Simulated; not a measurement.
# KTiPb3: one candidate structure

Aim: relax KTiPb3 from this start, hexagonal perovskite (2H) type (P6_3/mmc, No. 194), and see where it ends.

Program: an electronic-structure code. Level of theory: DFT PBE, scalar-relativistic, plane waves, PAW. These are calculated values, not measurements.

### 1 The starting structure

The structure is hexagonal, space group P6_3/mmc (No. 194). Conventional cell: a = 7.336 Å, b = 7.336 Å, c = 6.268 Å, α = 90.00°, β = 90.00°, γ = 120.00°. K (site symmetry -3m) is surrounded by 6 Pb at 2.43 Å. Around Ti (site symmetry -6m2) lie 12 Pb at 3.68 to 3.94 Å. Pb (site symmetry mm2) has 2 K at 2.43 Å in its first shell of neighbours.

Structure file:

```
K Ti Pb
1.0
     7.33606    0.00000    0.00000
    -3.66803    6.35321    0.00000
     0.00000    0.00000    6.26757
K Ti Pb
2 2 6
Direct
  0.00000 0.00000 0.50000
  0.00000 0.00000 0.00000
  0.33333 0.66667 0.75000
  0.66667 0.33333 0.25000
  0.14600 0.29200 0.25000
  0.85400 0.14600 0.75000
  0.85400 0.70800 0.75000
  0.14600 0.85400 0.25000
  0.70800 0.85400 0.25000
  0.29200 0.14600 0.75000
```

### 2 A first look at the start

Contents of input.yaml:

```yaml
crystal:
  lattice:
    - [7.3360576854, 0.0, 0.0]
    - [-3.6680288427, 6.3532123192, 0.0]
    - [0.0, 0.0, 6.2675732623]
  atoms:
    - { symbol: K, position: [0.0, 0.0, 0.5] }
    - { symbol: K, position: [0.0, 0.0, 0.0] }
    - { symbol: Ti, position: [0.3333333333, 0.6666666667, 0.75] }
    - { symbol: Ti, position: [0.6666666667, 0.3333333333, 0.25] }
    - { symbol: Pb, position: [0.146, 0.2919999999, 0.25] }
    - { symbol: Pb, position: [0.854, 0.146, 0.75] }
    - { symbol: Pb, position: [0.854, 0.7080000001, 0.75] }
    - { symbol: Pb, position: [0.146, 0.854, 0.25] }
    - { symbol: Pb, position: [0.7080000001, 0.854, 0.25] }
    - { symbol: Pb, position: [0.2919999999, 0.146, 0.75] }
basis:
  ecutwfc: 420
kpoints:
  mp_grid: { grid: [3, 3, 4] }
hamiltonian:
  xc: pbe
scf:
  occupations: { method: gaussian, width: 0.1 }
  lower_state_search: "off"
output:
  forces: true
  stress: true
  eigenvalues: true
```

The run is started by

```console
$ dft run input.yaml --threads 1 --pin off --max-ram 2560MiB --backend cpu --events-out ev --progress --plain --runs-dir out
```

Log, shortened:

```text
[...]
SCF converged after 9 iterations
Free energy (F): -79485.366781 eV
[...]
E sigma→0 (E₀):  -79485.331164 eV
Entropy (-TS):   -0.071233 eV (-7.123 meV/atom)
Fermi energy:    9.431400 eV
[...]
--- Forces (eV/Å), atoms counted from 1 ---
  atom   1  K      0.00000000     0.00000000     0.00000000
  atom   2  K      0.00000000     0.00000000    -0.00000000
  atom   3  Ti     0.00000000     0.00000000     0.00000000
  atom   4  Ti     0.00000000    -0.00000000     0.00000000
  atom   5  Pb    -0.00000000     9.35533214     0.00000000
  atom   6  Pb    -8.10195529     4.67766607     0.00000000
  atom   7  Pb     0.00000000    -9.35533214     0.00000000
  atom   8  Pb     8.10195529    -4.67766607     0.00000000
[...]
--- Stress (GPa, compression-positive) ---
       16.988066       0.000000       0.000000
        0.000000      16.988066       0.000000
        0.000000       0.000000      31.991626
  P = ⅓ Tr σ = 21.9893 GPa (219.893 kbar)
--- Band table (eV; the first three rows and the last of 9) ---
[...]
```

It took 11 s on 1 thread of Oxide Virtual Turin-like (Zen 5), shared host; peak memory 0.65 GiB.

Read-out: pressure 22.0 GPa, largest force 9.36 eV/Å, gap on this mesh none (metal). With stress or forces this large, a rough relaxation on a coarse mesh goes ahead of the careful one.

(Continued in part 2 of 3.)
